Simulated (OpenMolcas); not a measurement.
# Tm³⁺ among point charges: CASSCF and CASPT2 levels and susceptibility, part 2 of 2

Aim: the splitting of the states of Tm³⁺ in the field of 8 point charges, its lowest levels with spin-orbit coupling and its magnetic susceptibility.

OpenMolcas 26.06; ANO-RCC-VTZP, DKH2, active space 12 electrons in 7 orbitals (4f), orbitals: highest spin of each parity. Surroundings: 8 point charges of -1.5 e arranged as a cube (Oh), 2.81 Å from the ion. Earlier steps stand in the parts before.

## Step 6: CASPT2: IPEA 0.25, imaginary shift 0.1 (closed shells correlated: 5s 5p)

Contents of a.inp:

```
>>> COPY JOB001 $Project.JobIph
&CASPT2
Multistate=21 1 2 3 4 5 6 7 8 9 10 11 12 13 14 15 16 17 18 19 20 21
NoMult
Frozen=14 9
IPEA=0.25
Imaginary=0.1
MaxIter=60
WThr=0.0 0.3 0.05
PrWF=0.5
NoMix
>>> COPY JOB002 $Project.JobIph
&CASPT2
Multistate=27 1 2 3 4 5 6 7 8 9 10 11 12 13 14 15 16 17 18 19 20 21 22
23 24 25 26 27
NoMult
Frozen=14 9
IPEA=0.25
Imaginary=0.1
MaxIter=60
WThr=0.0 0.3 0.05
PrWF=0.5
NoMix
```

Log:

```text
Orbital specifications:
      -----------------------

      Symmetry species                           1   2
                                                ag  au
      Frozen orbitals                           14   9
      Inactive orbitals                          1   3
      Active orbitals                            0   7
      Secondary orbitals                        36  34
      Deleted orbitals                           0   0
      Number of basis functions                 51  53
Type of calculation                        SS-CASPT2
      Fock operator                              state-specific
      IPEA shift                                 0.25
      Real shift                                 0.00
      Imaginary shift                            0.10
      The input orbitals will be transformed to quasi-canonical
Reference energy:      -13560.1692573741
      E2 (Non-variational):      -1.0416083721
      Shift correction:          -0.0002457317
      E2 (Variational):          -1.0418541038
      Total energy:          -13561.2111114779
      Residual norm:              0.0000000981
      Reference weight:           0.88493
      Contributions to the CASPT2 correlation energy
      Active & Virtual Only:         -0.5285170293
      One Inactive Excited:          -0.3429744966
      Two Inactive Excited:          -0.1701168462
Reference energy:      -13560.1692573741
      E2 (Non-variational):      -1.0416062470
      Shift correction:          -0.0002457290
      E2 (Variational):          -1.0418519760
      Total energy:          -13561.2111093501
      Residual norm:              0.0000000979
      Reference weight:           0.88493
      Contributions to the CASPT2 correlation energy
      Active & Virtual Only:         -0.5285179187
      One Inactive Excited:          -0.3429721063
      Two Inactive Excited:          -0.1701162219
::    CASPT2 Root  1     Total energy: -13561.21111148
::    CASPT2 Root  2     Total energy: -13561.21110935
::    CASPT2 Root  3     Total energy: -13561.21105052
::    CASPT2 Root  4     Total energy: -13561.21085484
::    CASPT2 Root  5     Total energy: -13561.21085146
::    CASPT2 Root  6     Total energy: -13561.21082290
::    CASPT2 Root  7     Total energy: -13561.21043501
::    CASPT2 Root  8     Total energy: -13561.21003429
::    CASPT2 Root  9     Total energy: -13561.21062754
::    CASPT2 Root 10     Total energy: -13561.21061901
::    CASPT2 Root 11     Total energy: -13561.21052435
::    CASPT2 Root 12     Total energy: -13561.18250935
::    CASPT2 Root 13     Total energy: -13561.18265781
::    CASPT2 Root 14     Total energy: -13561.18263351
::    CASPT2 Root 15     Total energy: -13561.18257401
::    CASPT2 Root 16     Total energy: -13561.18258502
::    CASPT2 Root 17     Total energy: -13561.18264073
::    CASPT2 Root 18     Total energy: -13561.18220703
::    CASPT2 Root 19     Total energy: -13561.06816354
::    CASPT2 Root 20     Total energy: -13561.06825154
::    CASPT2 Root 21     Total energy: -13561.06823427
Orbital specifications:
      -----------------------

      Symmetry species                           1   2
                                                ag  au
      Frozen orbitals                           14   9
      Inactive orbitals                          1   3
      Active orbitals                            0   7
      Secondary orbitals                        36  34
      Deleted orbitals                           0   0
      Number of basis functions                 51  53
Type of calculation                        SS-CASPT2
      Fock operator                              state-specific
      IPEA shift                                 0.25
      Real shift                                 0.00
      Imaginary shift                            0.10
      The input orbitals will be transformed to quasi-canonical
Reference energy:      -13560.1279823651
      E2 (Non-variational):      -1.0392199787
      Shift correction:          -0.0002413724
      E2 (Variational):          -1.0394613510
      Total energy:          -13561.1674437162
      Residual norm:              0.0000002738
      Reference weight:           0.88596
      Contributions to the CASPT2 correlation energy
      Active & Virtual Only:         -0.5275304468
      One Inactive Excited:          -0.3415896372
      Two Inactive Excited:          -0.1700998947
Reference energy:      -13560.1276773619
      E2 (Non-variational):      -1.0408194840
      Shift correction:          -0.0002452351
      E2 (Variational):          -1.0410647191
      Total energy:          -13561.1687420810
      Residual norm:              0.0000002869
      Reference weight:           0.88542
      Contributions to the CASPT2 correlation energy
      Active & Virtual Only:         -0.5285019776
      One Inactive Excited:          -0.3422098265
      Two Inactive Excited:          -0.1701076798
::    CASPT2 Root  1     Total energy: -13561.16744372
::    CASPT2 Root  2     Total energy: -13561.16874208
::    CASPT2 Root  3     Total energy: -13561.16805594
::    CASPT2 Root  4     Total energy: -13561.16792179
::    CASPT2 Root  5     Total energy: -13561.16709858
::    CASPT2 Root  6     Total energy: -13561.16712835
::    CASPT2 Root  7     Total energy: -13561.16689863
::    CASPT2 Root  8     Total energy: -13561.16729087
::    CASPT2 Root  9     Total energy: -13561.16732462
::    CASPT2 Root 10     Total energy: -13561.09980303
::    CASPT2 Root 11     Total energy: -13561.09974464
::    CASPT2 Root 12     Total energy: -13561.09977546
::    CASPT2 Root 13     Total energy: -13561.09878323
::    CASPT2 Root 14     Total energy: -13561.09891257
::    CASPT2 Root 15     Total energy: -13561.07015074
::    CASPT2 Root 16     Total energy: -13561.06942901
::    CASPT2 Root 17     Total energy: -13561.06838162
::    CASPT2 Root 18     Total energy: -13561.06882694
::    CASPT2 Root 19     Total energy: -13561.06958659
::    CASPT2 Root 20     Total energy: -13561.06956337
::    CASPT2 Root 21     Total energy: -13561.06922807
::    CASPT2 Root 22     Total energy: -13561.07052593
::    CASPT2 Root 23     Total energy: -13561.06335217
::    CASPT2 Root 24     Total energy: -13561.06379352
::    CASPT2 Root 25     Total energy: -13561.06378219
::    CASPT2 Root 26     Total energy: -13561.06749589
::    CASPT2 Root 27     Total energy: -13561.06779326
```

Time for this run: 22 s (1 thread of Arm Neoverse V2, shared host).

SS-CASPT2: lowest energy less the reference's lowest, -1.0418 hartree; reference weights 0.881 to 0.886.

States without spin-orbit coupling:

```
state  degeneracy  E (cm-1)  free-ion L (%)
  3T1           3         0         H (100)
  3T2           3        54         H (100)
  3T1           3       110         H (100)
   3E           2       188         H (100)
  3T1           3      6253         F (100)
  3T2           3      6253         F (100)
  3A2           1      6339         F (100)
  1T1           3      9405         G (100)
  1A1           1      9579         G (100)
  1T2           3      9639         G (100)
   1E           2      9652         G (100)
  1T2           3     24431         D (100)
   1E           2     24634         D (100)
  1A2           1     30850         I (100)
  1A1           1     30933         I (100)
  1T2           3     31084         I (100)
  1T1           3     31212         I (100)
  3T1           3     31357         P (100)
   1E           2     31483         I (100)
  1T2           3     32361         I (100)
```

With spin-orbit coupling:

```csv
E (cm-1),Degeneracy,Label,2S+1,J,abs mJ (%)
0,2,E,3,6.00,0 (44)
18,3,T2,3,6.00,1 (54)
37,1,A2,3,6.00,2 (69)
90,1,A1,3,6.00,4 (87)
110,3,T1,3,6.00,4 (33)
120,3,T2,3,6.00,5 (41)
5860,3,T1,3,4.00,1 (58)
5900,1,A1,3,4.00,0 (58)
5940,2,E,3,4.00,2 (50)
5970,3,T2,3,4.00,3 (58)
8350,3,T1,3,5.00,5 (35)
8370,3,T2,3,5.00,2 (33)
8400,2,E,3,5.00,2 (50)
8450,3,T1,3,5.00,3 (55)
12850,3,T1,3,4.00,1 (58)
12850,1,A1,3,4.00,0 (58)
12880,2,E,3,4.00,2 (50)
12930,3,T2,3,4.00,3 (58)
14560,3,T1,3,3.00,3 (42)
14570,1,A2,3,3.00,2 (100)
14590,3,T2,3,3.00,1 (42)
15590,3,T2,3,2.00,1 (67)
15620,2,E,3,2.00,2 (50)
21930,3,T1,1,4.00,1 (58)
```

Powder χT (cm³ K/mol): 1.05 at 2 K, 2.60 at 5 K, 4.47 at 10 K, 5.86 at 20 K, 6.69 at 50 K, 6.99 at 100 K, 7.07 at 150 K, 7.10 at 200 K, 7.12 at 250 K, 7.12 at 300 K.

## Step 7: The methods side by side

A. CASSCF
B. SS-CASPT2, IPEA 0.25, imaginary shift 0.1 (closed shells correlated: 5s 5p)

```
method  ground state  first state of that spin (cm-1)  first gap with spin-orbit (cm-1)  χT at 300 K
     A           3T1                        3T2 5.328                               1.3         7.14
     B           3T1                        3T2 54.29                              17.6         7.12
```

## Step 8: Summary of results

This closing draws on all 2 parts.

```
                                            quantity                                                                        value
                                              method  SS-CASPT2, IPEA 0.25, imaginary shift 0.1 (closed shells correlated: 5s 5p)
                              spin-free ground state                                              3T1, 3-fold in its orbital part
first state of the same spin within the active space                                                             3T2 at 54.3 cm⁻¹
                                        lowest level                                               2-fold E, g = 0.00, 0.00, 0.00
                                          next level                                                                    17.6 cm⁻¹
                                         χT at 300 K                                                               7.12 cm³ K/mol
                           effective moment at 300 K                                                                      7.55 μB
```

Cost by method:

```
                                              method  time of its own steps  time with the reference
                                           A. CASSCF                   11 s                     11 s
B. SS-CASPT2, IPEA 0.25, imaginary shift 0.1, +5s 5p                   22 s                     33 s
```

Times are of one thread on a shared host.

What this shows: The spin-free ground state (3T1) comes to 100 % from free-ion H terms and keeps the highest spin of the shell. The singlets rest on orbitals optimised for another spin in at least one step, which raises them against the optimised states. Not all states of the active space went into the spin-orbit step. CASPT2 does not keep the components of a term degenerate, and the means are used. This is an electrostatic model: the charges have no orbitals.
